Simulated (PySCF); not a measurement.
# 2-bromoacrolein: a tour of settings, part 2 of 2

PySCF 2.14.0. Atoms count from 0. Earlier steps stand in the parts before.

### Step 6. Spin-spin couplings: B3LYP/aug-cc-pVDZ

Job settings and geometry (Å):

```
{"job": {"kind": "j", "xc": "B3LYP", "basis": "aug-cc-pVDZ", "scf": {"conv": 1e-15, "max_cycle": 60}}, "charge": 0, "multiplicity": 1}
C     -0.933054    -0.164185    -0.829275
C     -0.206572     0.291454     0.186508
Br    -0.837901     1.670592     1.332997
C      1.138298    -0.223343     0.514688
O      1.684128    -1.094709    -0.102876
H     -0.529417    -0.948610    -1.448896
H     -1.913027     0.212839    -1.065266
H      1.606603     0.265374     1.387555
```

Level: B3LYP/aug-cc-pVDZ indirect spin-spin coupling, non-relativistic, gas phase.

What it wrote:

```text
final grid: 74024 points
cycle   1  E = -2765.3687885550  dE = -2.864e-01  |g| = 7.719e-01  |ddm| = 9.268e+00
cycle   2  E = -2764.6658716157  dE =  7.029e-01  |g| = 1.976e+00  |ddm| = 4.200e+00
cycle   3  E = -2765.4891146609  dE = -8.232e-01  |g| = 9.889e-02  |ddm| = 3.246e+00
cycle   4  E = -2765.4902993130  dE = -1.185e-03  |g| = 8.060e-02  |ddm| = 4.645e-01
cycle   5  E = -2765.4919006865  dE = -1.601e-03  |g| = 2.383e-02  |ddm| = 2.264e-01
cycle   6  E = -2765.4920631217  dE = -1.624e-04  |g| = 7.667e-03  |ddm| = 6.290e-02
cycle   7  E = -2765.4920751386  dE = -1.202e-05  |g| = 2.917e-03  |ddm| = 1.579e-02
cycle   8  E = -2765.4920772474  dE = -2.109e-06  |g| = 6.749e-04  |ddm| = 6.186e-03
cycle   9  E = -2765.4920773481  dE = -1.007e-07  |g| = 1.916e-04  |ddm| = 1.705e-03
cycle  10  E = -2765.4920773574  dE = -9.288e-09  |g| = 3.208e-05  |ddm| = 5.644e-04
cycle  11  E = -2765.4920773577  dE = -2.647e-10  |g| = 5.835e-06  |ddm| = 8.811e-05
cycle  12  E = -2765.4920773577  dE = -1.546e-11  |g| = 2.085e-06  |ddm| = 1.600e-05
cycle  13  E = -2765.4920773577  dE = -2.728e-12  |g| = 3.316e-07  |ddm| = 4.963e-06
cycle  14  E = -2765.4920773577  dE =  5.457e-12  |g| = 9.335e-08  |ddm| = 1.116e-06
cycle  15  E = -2765.4920773577  dE = -7.276e-12  |g| = 1.041e-07  |ddm| = 4.341e-07
cycle  16  E = -2765.4920773577  dE =  2.728e-12  |g| = 1.929e-08  |ddm| = 2.245e-07
cycle  17  E = -2765.4920773577  dE =  7.276e-12  |g| = 6.965e-09  |ddm| = 2.936e-08
cycle  18  E = -2765.4920773577  dE =  5.002e-12  |g| = 5.432e-09  |ddm| = 6.493e-09
cycle  19  E = -2765.4920773577  dE = -4.093e-12  |g| = 4.559e-09  |ddm| = 8.060e-09
cycle  20  E = -2765.4920773577  dE =  2.728e-12  |g| = 5.333e-09  |ddm| = 6.629e-09
cycle  21  E = -2765.4920773577  dE = -3.183e-12  |g| = 1.016e-08  |ddm| = 8.959e-09
cycle  22  E = -2765.4920773577  dE =  1.364e-12  |g| = 4.637e-09  |ddm| = 8.888e-09
cycle  23  E = -2765.4920773577  dE = -9.095e-13  |g| = 1.204e-08  |ddm| = 2.550e-08
cycle  24  E = -2765.4920773577  dE = -9.095e-13  |g| = 1.103e-08  |ddm| = 1.880e-08
cycle  25  E = -2765.4920773577  dE =  4.093e-12  |g| = 3.789e-09  |ddm| = 1.128e-08
cycle  26  E = -2765.4920773577  dE = -5.457e-12  |g| = 1.536e-09  |ddm| = 4.163e-09
cycle  27  E = -2765.4920773577  dE =  1.364e-12  |g| = 1.468e-09  |ddm| = 2.571e-09
cycle  28  E = -2765.4920773577  dE = -4.547e-12  |g| = 1.841e-09  |ddm| = 1.816e-09
cycle  29  E = -2765.4920773577  dE =  5.457e-12  |g| = 2.632e-09  |ddm| = 1.618e-09
cycle  30  E = -2765.4920773577  dE = -1.364e-12  |g| = 4.621e-09  |ddm| = 2.999e-09
cycle  31  E = -2765.4920773577  dE =  3.183e-12  |g| = 4.305e-09  |ddm| = 1.064e-09
cycle  32  E = -2765.4920773577  dE = -9.095e-13  |g| = 1.514e-09  |ddm| = 6.340e-09
cycle  33  E = -2765.4920773577  dE = -4.547e-12  |g| = 3.213e-09  |ddm| = 4.704e-09
cycle  34  E = -2765.4920773577  dE =  1.819e-12  |g| = 3.106e-09  |ddm| = 1.430e-09
cycle  35  E = -2765.4920773577  dE =  3.183e-12  |g| = 2.319e-09  |ddm| = 1.268e-09
cycle  36  E = -2765.4920773577  dE = -7.731e-12  |g| = 1.376e-09  |ddm| = 1.353e-09
cycle  37  E = -2765.4920773577  dE =  4.093e-12  |g| = 5.539e-10  |ddm| = 1.210e-09
cycle  38  E = -2765.4920773577  dE = -5.912e-12  |g| = 5.292e-10  |ddm| = 1.214e-09
cycle  39  E = -2765.4920773577  dE =  4.547e-13  |g| = 1.682e-09  |ddm| = 1.603e-09
cycle  40  E = -2765.4920773577  dE =  7.731e-12  |g| = 2.444e-09  |ddm| = 1.033e-09
cycle  41  E = -2765.4920773577  dE = -6.366e-12  |g| = 1.699e-09  |ddm| = 1.253e-09
cycle  42  E = -2765.4920773577  dE =  4.093e-12  |g| = 4.129e-10  |ddm| = 1.871e-09
cycle  43  E = -2765.4920773577  dE = -4.093e-12  |g| = 7.620e-10  |ddm| = 1.321e-09
cycle  44  E = -2765.4920773577  dE =  9.095e-13  |g| = 1.186e-09  |ddm| = 7.230e-10
cycle  45  E = -2765.4920773577  dE =  0.000e+00  |g| = 1.219e-09  |ddm| = 3.683e-10
converged SCF energy = -2765.4920773577

Indirect spin-spin couplings (Hz)
  i      j    bonds     total        FC       PSO       DSO        SD
  0 C    1 C    1    131.434   135.729    -8.381     0.281     3.805
  0 C    3 C    2     -4.370    -4.783     0.695     0.004    -0.286
  0 C    4 O    3     -7.165    -2.970    -1.179     0.005    -3.021
  0 C    5 H    1    169.320   168.536    -0.219     0.765     0.237
  0 C    6 H    1    170.368   169.514    -0.190     0.788     0.257
  0 C    7 H    3      2.506     2.682     0.463    -0.476    -0.163
  1 C    3 C    1    103.051   103.974    -2.099     0.378     0.797
  1 C    4 O    2     -1.093    -1.621    -0.201     0.006     0.724
  1 C    5 H    2      1.790     3.514    -1.455    -0.145    -0.124
  1 C    6 H    2     -6.585    -5.304    -1.148    -0.172     0.039
  1 C    7 H    2     20.958    20.916    -0.254     0.177     0.119
  3 C    4 O    1      9.624    -5.618    17.407    -0.076    -2.088
  3 C    5 H    3      2.618     2.646    -0.071     0.066    -0.022
  3 C    6 H    3      7.329     7.374     0.373    -0.404    -0.014
  3 C    7 H    1    181.235   180.671    -0.941     1.255     0.249
  4 O    5 H    4      0.318     0.736    -0.201    -0.143    -0.074
  4 O    6 H    4      0.394     0.832    -0.584     0.204    -0.058
  4 O    7 H    2     -3.367    -5.845     2.908     0.355    -0.785
  5 H    6 H    2     -2.278    -2.115     2.637    -3.164     0.364
  5 H    7 H    4     -0.246     0.234     1.341    -1.763    -0.059
  6 H    7 H    4      0.997     1.610     1.272    -1.917     0.032
```

Run time: 53 s. Hardware: 1 thread of Intel Xeon Platinum 8488C, shared host; peak memory 0.73 GiB.

Despite a needlessly tight threshold, the SCF converged in 45 cycles.

The basis is not made for couplings: without tight functions at the nuclei these values are rough.

A choice of the couplings up to four bonds, sorted by the number of bonds; isotopes 13C, 1H, 17O:

| pair | bonds | J (Hz) | Fermi contact (Hz) | dihedral (°) |
| --- | --- | --- | --- | --- |
| C3–H7 | 1 | 181.2 | 180.7 | – |
| C0–H6 | 1 | 170.4 | 169.5 | – |
| C0–H5 | 1 | 169.3 | 168.5 | – |
| C0–C1 | 1 | 131.4 | 135.7 | – |
| C1–C3 | 1 | 103.1 | 104.0 | – |
| C3–O4 | 1 | 9.6 | -5.6 | – |
| C1–H7 | 2 | 21.0 | 20.9 | – |
| C1–H6 | 2 | -6.6 | -5.3 | – |
| C0–C3 | 2 | -4.4 | -4.8 | – |
| O4–H7 | 2 | -3.4 | -5.8 | – |
| H5–H6 | 2 | -2.3 | -2.1 | – |
| C1–H5 | 2 | 1.8 | 3.5 | – |
| C1–O4 | 2 | -1.1 | -1.6 | – |
| C3–H6 | 3 | 7.3 | 7.4 | 180 |
| C0–O4 | 3 | -7.2 | -3.0 | 0 |
| C3–H5 | 3 | 2.6 | 2.6 | 0 |
| C0–H7 | 3 | 2.5 | 2.7 | 180 |

The response was solved for the nuclei of C, H, O alone, so couplings that need other nuclei can be missing.

Quadrupole couplings from the field gradients of the same density:

| atom | isotope | eQq/h (MHz) | η |
| --- | --- | --- | --- |
| Br2 | 79Br | 500.3 | 0.07 |
| O4 | 17O | 11.0 | 0.49 |

Shifts (PBE0/pcSseg-1, scaled to CDCl3) and these couplings together give the proton spectrum at 400 MHz below. Couplings to quadrupolar nuclei are left out.

1H NMR δ 9.02 (d, J = 1.0 Hz, 1H), 6.83 (d, J = 2.3 Hz, 1H), 6.13 (dd, J = 2.3, 1.0 Hz, 1H).

### Step 7. Outcome

The summary covers parts 1 to 2.

| quantity | value |
| --- | --- |
| 13C shifts against TMS (PBE0/pcSseg-1) | 192.5, 148.8, 135.8 ppm |
| 1H shifts against TMS (PBE0/pcSseg-1) | 9.46, 7.13, 6.39 ppm |
| 79Br shifts against HBr (PBE0/pcSseg-1) | 577 ppm |
| 17O shifts against H2O (PBE0/pcSseg-1) | 680.3 ppm |
| lowest singlet (PBE0/def2-SVPD) | 3.63 eV (342 nm), f = 0.000 |
| brightest single state of those computed | state 6, 6.69 eV, f = 0.099 |
| lowest triplet | 3.06 eV |
| largest coupling of the table (B3LYP/aug-cc-pVDZ) | 1J(C,H) C3–H7, 181.2 Hz |
| property runs in this session | 5, of which 1 failed and 1 gave unsound results |

What this shows: Single values in the summary come from the first run of each kind that ended normally (PBE0/pcSseg-1; PBE0/def2-SVPD; B3LYP/aug-cc-pVDZ), which need not be the best level. C1 stands next to heavy halogen, whose spin-orbit shielding this run leaves out, so the computed shift lies too far downfield, most of all for carbon beside Br or I. C3 (aldehyde carbonyl carbon) lies farthest downfield among carbon, at 192.5 ppm; the double bond to the heteroatom, with no lone-pair donor beside it, deshields it most. H7 (hydrogen on an aldehyde carbonyl carbon) lies farthest downfield among hydrogen, at 9.46 ppm; the formyl region, downfield of aromatic protons. At PBE0/pcSseg-1: The widest tensor belongs to Br2: span 1364 ppm, with a paramagnetic part of -1077 ppm. The lowest singlet, at 3.63 eV, is HOMO−1→LUMO 0.96 and is dark; of the 6 states computed, the strongest absorption comes from state 6 at 6.69 eV (the last computed, so partners may be missing). The lowest triplet lies 0.56 eV below the lowest singlet (triplets in Tamm-Dancoff, singlets in full TDDFT). In the run at B3LYP/aug-cc-pVDZ, the largest coupling of the table is C3–H7, 181.2 Hz, of which the Fermi-contact term gives 180.7 Hz. Spin-orbit coupling is left out, which matters for shieldings and couplings at and beside the heavy atoms. Couplings from bases without tight functions are rough.
